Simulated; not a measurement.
# ZnCdO2: what a guessed cell relaxes into, part 2 of 3

Where does this trial cell of ZnCdO2 go when cell and atoms are let free?

DFT PBE, scalar-relativistic, plane waves, PAW. Earlier steps stand in the parts before.

## Step 4: A loose first relaxation

Input file input.yaml:

```yaml
crystal:
  lattice:
    - [3.42427365, 0.0, 0.0]
    - [0.0, 3.42427365, 0.0]
    - [0.0, 0.0, 4.84265424]
  atoms:
    - { symbol: Zn, position: [0.0, 0.0, 0.0] }
    - { symbol: Cd, position: [0.5, 0.5, 0.5] }
    - { symbol: O, position: [0.0, 0.0, 0.5] }
    - { symbol: O, position: [0.5, 0.5, 0.0] }
basis:
  ecutwfc: 420
kpoints:
  mp_grid: { grid: [6, 6, 4] }
hamiltonian:
  xc: pbe
scf:
  occupations: { method: gaussian, width: 0.1 }
  lower_state_search: "off"
output:
  forces: true
  stress: true
  eigenvalues: true
relax:
  adjacent_minimum: "off"
  f_tol: 0.04
  max_steps: 70
  cell: { stress_tol: 0.4 }
```

Run with:

```bash
dft run input.yaml --threads 1 --pin off --max-ram 2560MiB --backend cpu --events-out ev --progress --plain --runs-dir out
```

Standard output:

```text
Warning: RAYON_NUM_THREADS=1 ignored (pool sized by the plan → 1); use --threads N
Engine: dft, x86_64-unknown-linux-gnu
Pseudopotentials: kind: paw
Pseudopotential: Zn, paw, valence charge 12, recommended cutoff 420 eV (normal), Zn.paw
Pseudopotential: Cd, paw, valence charge 20, recommended cutoff 420 eV (normal), Cd.paw
Pseudopotential: O, paw, valence charge 6, recommended cutoff 420 eV (normal), O.paw
Functional definition: PBE
  parameter kappa = 0.804
  parameter beta = 0.06672455060314922
  exchange = pbe_x(kappa = kappa, mu = beta*pi^2/3)
  correlation = pbe_c(beta = beta)
Crystal: 4 atoms, lattice volume = 56.783 Å³
Basis set: ecut = 420 eV, 1093 PW (Γ), exchange–correlation on 48×48×72 points (8 copies of the dense FFT grid, shifted against one another)
Bands: 27, of which v1, the nominal top of the filled ones, is band 22 counted from 1 (21 counted from 0)
Symmetry: 16 space group operations
Space group: P4/mmm (ITA 123), of the structure as read, at distance tolerance 3.8e-5 Å
k-points: 30 of 144
Non-local potential: Zn, projectors of the file, l = 0: 2, l = 1: 2, l = 2: 3, l = 3: 1
Non-local potential: Cd, projectors of the file, l = 0: 3, l = 1: 2, l = 2: 2, l = 3: 1
Non-local potential: O, projectors of the file, l = 0: 2, l = 1: 2, l = 2: 1
PAW form: soft (Blöchl's): semilocal exchange-correlation on the pseudo side does not see the compensation charge
PAW one-centre angular grid: Zn, 590 points (default); XC on 64 Gauss nodes
PAW one-centre angular grid: Cd, 590 points (default); XC on 64 Gauss nodes
PAW one-centre angular grid: O, 110 points (default); XC on 64 Gauss nodes
Initial density: superposition of atomic densities (neutral atoms: chi_scale 0, normalization atom), corrected by the library's trained network
Initial wavefunctions: pseudopotential atomic-orbital guess
Functional: x = pbe(κ = 0.804, μ = 0.2195149727645171), c = pbe(β = 0.06672455060314922)
SCF iter   1: F=—  HF=-12707.098115 eV  |F-HF|=—  |Δ(HF+E_count)|=         —  Δρ=1.64e-3  dr2=7.08e-4  ethr=1.77e-3  ⟨swp⟩=5.2  Hψ=3069  notcnv=0
preconditioner: auto → Resta (q_TF=auto, 2.615 Å⁻¹)  ε∞=6.9  [insulator: Δε(μ)=0.809 eV  Ē_g=12.220 eV  σ=0.100 eV  W_gap=0.87  n_scr=20 (ndim 8)  ℏωp=29.6 eV  f_vac=0.002  D(μ)=0.38/eV (n_scr^D=0)  ε∞_Penn≈6.9]
SCF iter   2: F=—  HF=-12707.099508 eV  |F-HF|=—  |Δ(HF+E_count)|=   1.39e-3  Δρ=6.88e-4  dr2=1.52e-4  ethr=1.61e-6  ⟨swp⟩=2.1  Hψ=1610  notcnv=0
SCF iter   3: F=—  HF=-12707.099577 eV  |F-HF|=—  |Δ(HF+E_count)|=   6.90e-5  Δρ=3.08e-4  dr2=2.83e-5  ethr=3.45e-7  ⟨swp⟩=2.0  Hψ=1210  notcnv=0
SCF iter   4: F=—  HF=-12707.099490 eV  |F-HF|=—  |Δ(HF+E_count)|=   8.62e-5  Δρ=9.49e-5  dr2=3.92e-6  ethr=6.42e-8  ⟨swp⟩=2.0  Hψ=1074  notcnv=0
SCF iter   5: F=—  HF=-12707.099491 eV  |F-HF|=—  |Δ(HF+E_count)|=   3.25e-7  Δρ=3.45e-5  dr2=6.50e-7  ethr=8.90e-9  ⟨swp⟩=2.0  Hψ=1314  notcnv=0
SCF iter   6: F=-12707.099491 eV  HF=-12707.099491 eV  |F-HF|=3.85e-8  |Δ(HF+E_count)|=   1.70e-8  Δρ=8.61e-6  dr2=7.37e-8  ethr=2.27e-10  ⟨swp⟩=5.1  Hψ=3485  notcnv=0
SCF 1 converged in 6 iterations: F = -12707.099491 eV  dr2 = 7.37e-8
relax step   1: F+E_penalty+E_count = -12707.09949071 eV  Δ(F+E_penalty+E_count) = +0.000e0 eV  max|allowed force component| = 7.011e-29 eV/Å  Δτ_max = 0.0000 Å  P = -15.665 GPa  Ω = 56.783 Å³  (6 SCF iters, dr2 threshold 1.00e-7 eV, accepted)
Crystal: 4 atoms, lattice volume = 48.938 Å³
Basis set: ecut = 420 eV, 999 PW (Γ), exchange–correlation on 48×48×72 points (8 copies of the dense FFT grid, shifted against one another)
Initial density: handed on by an earlier stage of this run
Initial wavefunctions: those handed on with the density
iter 1 solved again at ethr=1.39e-4 eV; its pass at ethr=3.10e-3 eV (dr2=6.11e-2 eV) is discarded
SCF iter   1: F=—  HF=-12707.619528 eV  |F-HF|=—  |Δ(HF+E_count)|=         —  Δρ=1.13e-2  dr2=5.96e-2  ethr=1.39e-4  ⟨swp⟩=1.1  Hψ=4048  notcnv=0
preconditioner: auto → none  [insulator: Δε(μ)=1.058 eV  Ē_g=13.292 eV  σ=0.100 eV  W_gap=0.72  n_scr=14 (ndim 8)  ℏωp=31.8 eV  f_vac=0.000  D(μ)=0.32/eV (n_scr^D=0)  ε∞_Penn≈6.7]
SCF iter   2: F=—  HF=-12707.601830 eV  |F-HF|=—  |Δ(HF+E_count)|=   1.77e-2  Δρ=5.17e-3  dr2=7.65e-3  ethr=1.35e-4  ⟨swp⟩=2.0  Hψ=1435  notcnv=0
SCF iter   3: F=—  HF=-12707.599876 eV  |F-HF|=—  |Δ(HF+E_count)|=   1.95e-3  Δρ=2.08e-3  dr2=1.66e-3  ethr=1.74e-5  ⟨swp⟩=2.1  Hψ=1373  notcnv=0  defer=2
SCF iter   4: F=—  HF=-12707.599674 eV  |F-HF|=—  |Δ(HF+E_count)|=   2.03e-4  Δρ=6.74e-4  dr2=1.46e-4  ethr=3.77e-6  ⟨swp⟩=2.0  Hψ=1131  notcnv=0  defer=2
SCF iter   5: F=—  HF=-12707.599641 eV  |F-HF|=—  |Δ(HF+E_count)|=   3.23e-5  Δρ=1.99e-4  dr2=1.10e-5  ethr=3.32e-7  ⟨swp⟩=2.1  Hψ=1183  notcnv=0  defer=2
SCF iter   6: F=-12707.599643 eV  HF=-12707.599643 eV  |F-HF|=2.34e-8  |Δ(HF+E_count)|=   1.33e-6  Δρ=1.97e-5  dr2=8.43e-8  ethr=9.09e-10  ⟨swp⟩=6.3  Hψ=4176  notcnv=0
SCF 2 converged in 6 iterations: F = -12707.599643 eV  dr2 = 8.43e-8
relax step   2: F+E_penalty+E_count = -12707.59964263 eV  Δ(F+E_penalty+E_count) = -5.002e-1 eV  max|allowed force component| = 4.437e-29 eV/Å  Δτ_max = 0.0000 Å  P = -1.699 GPa  Ω = 48.938 Å³  energy of the carried Pulay correction = +2.492e-2 eV  (6 SCF iters, dr2 threshold 4.00e-7 eV, accepted)
Crystal: 4 atoms, lattice volume = 48.130 Å³
Basis set: ecut = 420 eV, 927 PW (Γ), exchange–correlation on 48×48×72 points (8 copies of the dense FFT grid, shifted against one another)
iter 1 solved again at ethr=2.14e-6 eV; its pass at ethr=3.10e-3 eV (dr2=9.44e-4 eV) is discarded
SCF iter   1: F=—  HF=-12707.605663 eV  |F-HF|=—  |Δ(HF+E_count)|=         —  Δρ=1.46e-3  dr2=9.55e-4  ethr=2.14e-6  ⟨swp⟩=1.6  Hψ=3834  notcnv=0
preconditioner: auto → none  [insulator: Δε(μ)=1.011 eV  Ē_g=13.300 eV  σ=0.100 eV  W_gap=0.79  n_scr=14 (ndim 8)  ℏωp=32.1 eV  f_vac=0.000  D(μ)=0.35/eV (n_scr^D=0)  ε∞_Penn≈6.8]
SCF iter   2: F=—  HF=-12707.605410 eV  |F-HF|=—  |Δ(HF+E_count)|=   2.53e-4  Δρ=6.39e-4  dr2=1.34e-4  ethr=2.14e-6  ⟨swp⟩=2.2  Hψ=1293  notcnv=0
SCF iter   3: F=—  HF=-12707.605381 eV  |F-HF|=—  |Δ(HF+E_count)|=   2.89e-5  Δρ=2.53e-4  dr2=2.60e-5  ethr=3.05e-7  ⟨swp⟩=2.0  Hψ=1150  notcnv=0
SCF iter   4: F=—  HF=-12707.605377 eV  |F-HF|=—  |Δ(HF+E_count)|=   4.05e-6  Δρ=7.93e-5  dr2=2.09e-6  ethr=5.92e-8  ⟨swp⟩=2.0  Hψ=1158  notcnv=0
iter 5 did not close the SCF: its close was put off for the readings that it lacked (scf_convergence_deferred on its scf_iter line)
SCF iter   5: F=-12707.605377 eV  HF=-12707.605377 eV  |F-HF|=3.41e-9  |Δ(HF+E_count)|=   3.39e-7  Δρ=2.48e-5  dr2=1.50e-7  ethr=4.74e-9  ⟨swp⟩=2.0  Hψ=1233  notcnv=0
SCF iter   6: F=-12707.605377 eV  HF=-12707.605377 eV  |F-HF|=8.97e-10  |Δ(HF+E_count)|=   2.59e-8  Δρ=3.12e-6  dr2=2.49e-9  ethr=3.41e-10  ⟨swp⟩=2.8  Hψ=2982  notcnv=0
SCF 3 converged in 6 iterations: F = -12707.605377 eV  dr2 = 2.49e-9
relax step   3: F+E_penalty+E_count = -12707.60537676 eV  Δ(F+E_penalty+E_count) = -5.734e-3 eV  max|allowed force component| = 1.711e-28 eV/Å  Δτ_max = 0.0000 Å  P = +0.583 GPa  Ω = 48.130 Å³  energy of the carried Pulay correction = +2.770e-2 eV  (6 SCF iters, dr2 threshold 4.00e-7 eV, accepted)
Crystal: 4 atoms, lattice volume = 48.332 Å³
iter 1 solved again at ethr=1.94e-7 eV; its pass at ethr=3.10e-3 eV (dr2=8.54e-5 eV) is discarded
SCF iter   1: F=—  HF=-12707.605064 eV  |F-HF|=—  |Δ(HF+E_count)|=         —  Δρ=3.74e-4  dr2=6.16e-5  ethr=1.94e-7  ⟨swp⟩=2.0  Hψ=3740  notcnv=0
preconditioner: auto → none  [insulator: Δε(μ)=0.991 eV  Ē_g=13.254 eV  σ=0.100 eV  W_gap=0.80  n_scr=14 (ndim 8)  ℏωp=32.0 eV  f_vac=0.000  D(μ)=0.36/eV (n_scr^D=0)  ε∞_Penn≈6.8]
SCF iter   2: F=—  HF=-12707.605058 eV  |F-HF|=—  |Δ(HF+E_count)|=   5.73e-6  Δρ=1.63e-4  dr2=8.54e-6  ethr=1.40e-7  ⟨swp⟩=2.2  Hψ=1285  notcnv=0
SCF iter   3: F=—  HF=-12707.605056 eV  |F-HF|=—  |Δ(HF+E_count)|=   1.98e-6  Δρ=6.45e-5  dr2=1.67e-6  ethr=1.94e-8  ⟨swp⟩=2.0  Hψ=1138  notcnv=0
iter 4 did not close the SCF: its close was put off for the readings that it lacked (scf_convergence_deferred on its scf_iter line)
SCF iter   4: F=-12707.605055 eV  HF=-12707.605056 eV  |F-HF|=9.20e-8  |Δ(HF+E_count)|=   2.84e-7  Δρ=1.96e-5  dr2=1.30e-7  ethr=3.79e-9  ⟨swp⟩=2.0  Hψ=1153  notcnv=0
iter 5 did not close the SCF: its close was put off for the readings that it lacked (scf_convergence_deferred on its scf_iter line)
SCF iter   5: F=-12707.605055 eV  HF=-12707.605055 eV  |F-HF|=8.69e-10  |Δ(HF+E_count)|=   1.77e-8  Δρ=6.05e-6  dr2=9.61e-9  ethr=2.96e-10  ⟨swp⟩=2.0  Hψ=1230  notcnv=0
SCF iter   6: F=-12707.605056 eV  HF=-12707.605056 eV  |F-HF|=5.46e-11  |Δ(HF+E_count)|=   1.29e-9  Δρ=8.25e-7  dr2=1.58e-10  ethr=2.18e-11  ⟨swp⟩=1.7  Hψ=2523  notcnv=0
SCF 4 converged in 6 iterations: F = -12707.605056 eV  dr2 = 1.58e-10
relax step   4: F+E_penalty+E_count = -12707.60505550 eV  Δ(F+E_penalty+E_count) = +3.213e-4 eV  max|allowed force component| = 2.712e-31 eV/Å  Δτ_max = 0.0000 Å  P = -0.006 GPa  Ω = 48.332 Å³  energy of the carried Pulay correction = +2.701e-2 eV  (6 SCF iters, dr2 threshold 4.00e-7 eV, accepted)
Basis set: ecut = 420 eV, 927 PW (Γ), exchange–correlation on 48×48×64 points (8 copies of the dense FFT grid, shifted against one another)
Initial wavefunctions: pseudopotential atomic-orbital guess (no wavefunctions were taken with the density)
iter 1 solved again at ethr=1.15e-7 eV; its pass at ethr=3.10e-3 eV (dr2=5.04e-5 eV) is discarded
SCF iter   1: F=—  HF=-12707.591113 eV  |F-HF|=—  |Δ(HF+E_count)|=         —  Δρ=8.04e-4  dr2=4.92e-5  ethr=1.15e-7  ⟨swp⟩=3.0  Hψ=4962  notcnv=0
preconditioner: auto → none  [insulator: Δε(μ)=0.993 eV  Ē_g=13.257 eV  σ=0.100 eV  W_gap=0.80  n_scr=14 (ndim 8)  ℏωp=32.0 eV  f_vac=0.000  D(μ)=0.36/eV (n_scr^D=0)  ε∞_Penn≈6.8]
SCF iter   2: F=—  HF=-12707.591154 eV  |F-HF|=—  |Δ(HF+E_count)|=   4.09e-5  Δρ=4.51e-4  dr2=2.61e-5  ethr=1.12e-7  ⟨swp⟩=2.0  Hψ=1324  notcnv=0
SCF iter   3: F=—  HF=-12707.591121 eV  |F-HF|=—  |Δ(HF+E_count)|=   3.30e-5  Δρ=1.40e-4  dr2=3.39e-6  ethr=5.94e-8  ⟨swp⟩=2.0  Hψ=1263  notcnv=0
SCF iter   4: F=—  HF=-12707.591125 eV  |F-HF|=—  |Δ(HF+E_count)|=   4.43e-6  Δρ=3.30e-5  dr2=1.62e-7  ethr=7.71e-9  ⟨swp⟩=2.0  Hψ=1214  notcnv=0
SCF iter   5: F=—  HF=-12707.591125 eV  |F-HF|=—  |Δ(HF+E_count)|=   8.99e-8  Δρ=1.05e-5  dr2=1.49e-8  ethr=3.69e-10  ⟨swp⟩=2.0  Hψ=1264  notcnv=0
SCF iter   6: F=-12707.591125 eV  HF=-12707.591125 eV  |F-HF|=6.37e-10  |Δ(HF+E_count)|=   1.58e-8  Δρ=1.80e-6  dr2=4.51e-10  ethr=5.82e-12  ⟨swp⟩=4.0  Hψ=2831  notcnv=0
SCF 5 converged in 6 iterations: F = -12707.591125 eV  dr2 = 4.51e-10
relax step   5: F+E_penalty+E_count = -12707.59112532 eV  Δ(F+E_penalty+E_count) = +1.393e-2 eV  max|allowed force component| = 9.417e-30 eV/Å  Δτ_max = 0.0000 Å  P = -0.441 GPa  Ω = 48.332 Å³  stress off target by 5.63e-1 GPa  SCF on the basis re-selected at this cell (its energy is not comparable with the rows above)  (6 SCF iters)
basis re-selected at this cell: Δ(F+E_penalty+E_count) = +1.393e-2 eV, ΔP = -0.435 GPa vs the last step (what re-selecting the basis moved, of the pressure what is left beyond the Pulay correction that the steps carried, after the strain that the cell walked since its last selection, with what the two solves' SCF thresholds leave and, on support functions, any second-order correction that the steps lacked; it is no measure of the basis error at this ecutwfc). The dense FFT grid was sized anew with the basis: this SCF ran on 24×24×32 points, the steps before it on 24×24×36, so part of this shift can come from that change (see relax.cell in the input reference). This SCF's stress stands 5.63e-1 GPa from its target on what of the cell is left free (relax.cell.stress_tol is 4.00e-1 GPa) and its largest allowed force component is 9.42e-30 eV/Å (relax.f_tol is 4.00e-2 eV/Å): not within both, so this SCF does not close the relaxation
Crystal: 4 atoms, lattice volume = 48.205 Å³
iter 1 solved again at ethr=1.14e-7 eV; its pass at ethr=3.10e-3 eV (dr2=5.02e-5 eV) is discarded
SCF iter   1: F=—  HF=-12707.591881 eV  |F-HF|=—  |Δ(HF+E_count)|=         —  Δρ=3.07e-4  dr2=3.13e-5  ethr=1.14e-7  ⟨swp⟩=2.0  Hψ=3718  notcnv=0
preconditioner: auto → none  [insulator: Δε(μ)=0.988 eV  Ē_g=13.276 eV  σ=0.100 eV  W_gap=0.77  n_scr=14 (ndim 8)  ℏωp=32.1 eV  f_vac=0.000  D(μ)=0.35/eV (n_scr^D=0)  ε∞_Penn≈6.8]
SCF iter   2: F=—  HF=-12707.591823 eV  |F-HF|=—  |Δ(HF+E_count)|=   5.80e-5  Δρ=1.33e-4  dr2=4.68e-6  ethr=7.11e-8  ⟨swp⟩=2.0  Hψ=1263  notcnv=0
SCF iter   3: F=—  HF=-12707.591822 eV  |F-HF|=—  |Δ(HF+E_count)|=   1.02e-6  Δρ=4.81e-5  dr2=7.10e-7  ethr=1.06e-8  ⟨swp⟩=2.0  Hψ=1158  notcnv=0
iter 4 did not close the SCF: its close was put off for the readings that it lacked (scf_convergence_deferred on its scf_iter line)
SCF iter   4: F=-12707.591822 eV  HF=-12707.591822 eV  |F-HF|=3.83e-8  |Δ(HF+E_count)|=   2.07e-7  Δρ=1.33e-5  dr2=5.04e-8  ethr=1.61e-9  ⟨swp⟩=2.1  Hψ=1171  notcnv=0
iter 5 did not close the SCF: its close was put off for the readings that it lacked (scf_convergence_deferred on its scf_iter line)
SCF iter   5: F=-12707.591822 eV  HF=-12707.591822 eV  |F-HF|=4.18e-11  |Δ(HF+E_count)|=   7.87e-9  Δρ=4.71e-6  dr2=4.73e-9  ethr=1.15e-10  ⟨swp⟩=2.0  Hψ=1241  notcnv=0
SCF iter   6: F=-12707.591822 eV  HF=-12707.591822 eV  |F-HF|=2.73e-11  |Δ(HF+E_count)|=  8.15e-10  Δρ=6.46e-7  dr2=1.09e-10  ethr=1.07e-11  ⟨swp⟩=1.3  Hψ=2298  notcnv=0
SCF 6 converged in 6 iterations: F = -12707.591822 eV  dr2 = 1.09e-10
relax step   6: F+E_penalty+E_count = -12707.59182184 eV  Δ(F+E_penalty+E_count) = -6.965e-4 eV  max|allowed force component| = 9.614e-30 eV/Å  Δτ_max = 0.0000 Å  P = -0.065 GPa  Ω = 48.205 Å³  energy of the carried Pulay correction = +4.505e-4 eV  (6 SCF iters, dr2 threshold 4.00e-7 eV, accepted)
iter 1 solved again at ethr=4.33e-8 eV; its pass at ethr=3.10e-3 eV (dr2=1.91e-5 eV) is discarded
SCF iter   1: F=—  HF=-12707.591593 eV  |F-HF|=—  |Δ(HF+E_count)|=         —  Δρ=2.02e-5  dr2=4.16e-8  ethr=4.33e-8  ⟨swp⟩=3.0  Hψ=5236  notcnv=0
preconditioner: auto → none  [insulator: Δε(μ)=0.986 eV  Ē_g=13.274 eV  σ=0.100 eV  W_gap=0.77  n_scr=14 (ndim 8)  ℏωp=32.1 eV  f_vac=0.000  D(μ)=0.35/eV (n_scr^D=0)  ε∞_Penn≈6.8]
SCF iter   2: F=—  HF=-12707.591539 eV  |F-HF|=—  |Δ(HF+E_count)|=   5.45e-5  Δρ=1.04e-5  dr2=1.26e-8  ethr=9.45e-11  ⟨swp⟩=3.0  Hψ=1651  notcnv=0
iter 3 did not close the SCF: its close was put off for the readings that it lacked (scf_convergence_deferred on its scf_iter line)
SCF iter   3: F=-12707.591539 eV  HF=-12707.591539 eV  |F-HF|=4.19e-9  |Δ(HF+E_count)|=   1.24e-8  Δρ=4.81e-6  dr2=1.81e-9  ethr=2.87e-11  ⟨swp⟩=2.0  Hψ=1254  notcnv=0
iter 4 did not close the SCF: its close was put off for the readings that it lacked (scf_convergence_deferred on its scf_iter line)
SCF iter   4: F=-12707.591539 eV  HF=-12707.591539 eV  |F-HF|=1.82e-12  |Δ(HF+E_count)|=   4.45e-9  Δρ=9.65e-7  dr2=1.72e-10  ethr=4.11e-12  ⟨swp⟩=2.2  Hψ=1381  notcnv=0
iter 5 did not close the SCF: its close was put off for the readings that it lacked (scf_convergence_deferred on its scf_iter line)
SCF iter   5: F=-12707.591539 eV  HF=-12707.591539 eV  |F-HF|=3.64e-12  |Δ(HF+E_count)|=  7.82e-11  Δρ=1.53e-7  dr2=3.28e-12  ethr=1.00e-12  ⟨swp⟩=2.7  Hψ=1492  notcnv=0
SCF iter   6: F=-12707.591539 eV  HF=-12707.591539 eV  |F-HF|=1.82e-12  |Δ(HF+E_count)|=  1.82e-12  Δρ=6.59e-8  dr2=8.31e-13  ethr=1.00e-12  ⟨swp⟩=2.0  Hψ=2040  notcnv=0
SCF 7 converged in 6 iterations: F = -12707.591539 eV  dr2 = 8.31e-13
relax step   7: F+E_penalty+E_count = -12707.59153882 eV  Δ(F+E_penalty+E_count) = +2.830e-4 eV  max|allowed force component| = 9.565e-30 eV/Å  Δτ_max = 0.0000 Å  P = -0.073 GPa  Ω = 48.205 Å³  stress off target by 1.04e-1 GPa  SCF on the basis re-selected at this cell (its energy is not comparable with the rows above)  (6 SCF iters)
basis re-selected at this cell: Δ(F+E_penalty+E_count) = +2.830e-4 eV, ΔP = -0.008 GPa vs the last step (what re-selecting the basis moved, of the pressure what is left beyond the Pulay correction that the steps carried, after the strain that the cell walked since its last selection, with what the two solves' SCF thresholds leave and, on support functions, any second-order correction that the steps lacked; it is no measure of the basis error at this ecutwfc). This SCF's stress stands 1.04e-1 GPa from its target on what of the cell is left free (relax.cell.stress_tol is 4.00e-1 GPa) and its largest allowed force component is 9.56e-30 eV/Å (relax.f_tol is 4.00e-2 eV/Å): within both
SCF converged after 6 iterations
Free energy (F): -12707.591539 eV
Harris-Foulkes:  -12707.591539 eV  (|F-HF|=1.82e-12)
Internal energy: -12707.589794 eV  (E = F + TS)
E sigma→0 (E₀):  -12707.590666 eV
Entropy (-TS):   -0.001745 eV (-0.436 meV/atom)
Fermi energy:    10.980553 eV
--- Per-component energies (eV) ---
  E_band       = -310.953526
  E_kinetic    = 983.678141
  E_local      = -4983.281227  (includes V_loc(G=0)·N_el)
  E_nonlocal   = 752.798929
  E_hartree    = 2208.655317
  E_xc         = -459.175672
  E_vxc        = -459.080076  (∫ρ·V_xc dr)
  E_paw        = -6235.318807  (= ΣΔE_a)
  E_vpaw       = -1022.384297  (= ΣTr[D̂ρ^β])
  E_aug_tail   = 0.004404  (compensation charges beyond the density's cutoff)
  E_ewald      = -4974.950879
  E_smearing   = -0.001745  (= −TS)
  E_closure    = -0.000000  (closes the sum)
  Σ components = -12707.591539   (vs F -12707.591539, Δ=0.00e0)
--- Forces (eV/Å), atoms counted from 1 ---
  atom   1  Zn     0.00000000     0.00000000     0.00000000
  atom   2  Cd     0.00000000    -0.00000000     0.00000000
  atom   3  O      0.00000000     0.00000000     0.00000000
  atom   4  O      0.00000000     0.00000000     0.00000000
  max |Σ_I F_I| component: 1.30e-29 eV/Å
--- Stress (GPa, compression-positive) ---
       -0.057955       0.000000       0.000000
        0.000000      -0.057955       0.000000
        0.000000       0.000000      -0.104292
  P = ⅓ Tr σ = -0.0734 GPa (-0.734 kbar)
--- Band table (eV; the first three rows and the last of 30) ---
  k-point 0: bands = ["-89.4575", "-50.5624", "-50.5596", "-50.5596", "-6.9416", "-6.0943", "3.8528", "4.4965", "4.4965", "4.6497", "4.8585", "5.2269", "5.5335", "5.5550", "5.5550", "5.7222", "6.0747", "8.2367", "8.2367", "9.2993", "9.3207", "9.3207", "10.3447", "14.3701", "19.6510", "21.5179", "23.8811"]
  k-point 1: bands = ["-89.4575", "-50.5625", "-50.5596", "-50.5596", "-6.7881", "-6.1790", "3.8661", "4.1452", "4.4663", "4.4663", "4.6554", "5.1213", "5.2129", "5.4770", "5.4770", "5.5272", "7.0292", "8.3572", "8.4933", "8.4933", "9.2486", "9.2486", "12.1639", "14.8669", "19.5807", "21.6982", "23.7985"]
  k-point 2: bands = ["-89.4575", "-50.5625", "-50.5596", "-50.5596", "-6.4868", "-6.4111", "3.6398", "3.8796", "4.4357", "4.4357", "4.6612", "4.8239", "5.1987", "5.4085", "5.4085", "5.5208", "7.4179", "8.0413", "8.8998", "8.8998", "9.0192", "9.0192", "13.9063", "14.8471", "20.8597", "21.6509", "21.9706"]
  k-point 29: bands = ["-89.4565", "-50.5707", "-50.5707", "-50.5608", "-6.1073", "-5.9040", "3.8357", "3.9495", "3.9495", "4.9684", "5.0011", "5.1236", "5.1236", "5.2373", "5.6507", "5.7349", "7.4573", "7.4573", "7.5653", "7.5653", "8.2019", "8.9887", "15.6007", "17.5198", "19.7797", "19.7797", "19.8556"]
--- Relaxed structure (5 steps of the walk, 5 accepted, 2 SCFs on fresh bases) ---
  F+E_penalty+E_count = -12707.59153882 eV   max|allowed force component| = 9.565e-30 eV/Å   (the final SCF, on the basis selected at the relaxed cell)
  cell:  # Å, volume = 48.2046 Å³
    - [3.2466799741453043, -2.922236382799495e-33, 0.0]
    - [-2.922236382799495e-33, 3.2466799741453043, 0.0]
    - [0.0, 0.0, 4.573083800502918]
  atoms:
    - { symbol: Zn, position: [3.515216183852661e-35, -4.394020229815827e-37, 0.0] }
    - { symbol: Cd, position: [0.5, 0.5, 0.5] }
    - { symbol: O, position: [-1.2303256643484316e-35, 8.788040459631654e-37, 0.5] }
    - { symbol: O, position: [0.5, 0.5, 0.0] }
```

Run time: 19 s. Hardware: 1 thread of Intel Xeon Platinum 8259CL at 2.50GHz (Skylake/Cascade Lake), shared host; peak memory 0.43 GiB.

The steps of the relaxation:

| step | energy from step 1 (eV/cell) | largest force component (eV/Å) | pressure (GPa) | volume (Å³) |
| --- | --- | --- | --- | --- |
| 1 | 0.0000 | 0.0000 | -15.66 | 56.78 |
| 2 | -0.5002 | 0.0000 | -1.70 | 48.94 |
| 3 | -0.5059 | 0.0000 | 0.58 | 48.13 |
| 4 | -0.5056 | 0.0000 | -0.01 | 48.33 |
| 5 | -0.4916 | 0.0000 | -0.44 | 48.33 |
| 6 | -0.4923 | 0.0000 | -0.07 | 48.20 |
| 7 | -0.4920 | 0.0000 | -0.07 | 48.20 |

Step 1 is the start. Steps 5, 7 each repeat the geometry before them on a plane-wave basis chosen anew, so the energy can jump there without any move.

|  | before | after | change |
| --- | --- | --- | --- |
| a (Å) | 3.424 | 3.247 | -5.2 % |
| b (Å) | 3.424 | 3.247 | -5.2 % |
| c (Å) | 4.843 | 4.573 | -5.6 % |
| volume (Å³/atom) | 14.20 | 12.05 | -15.1 % |
| shortest distance (Å) | 2.421 | 2.287 | -5.6 % |
| space group (0.01 Å) | P4/mmm | P4/mmm | same |

The run keeps the 16 symmetry operations of the start, so it could not have lowered the symmetry.

(Part 2 of 3 ends here.)
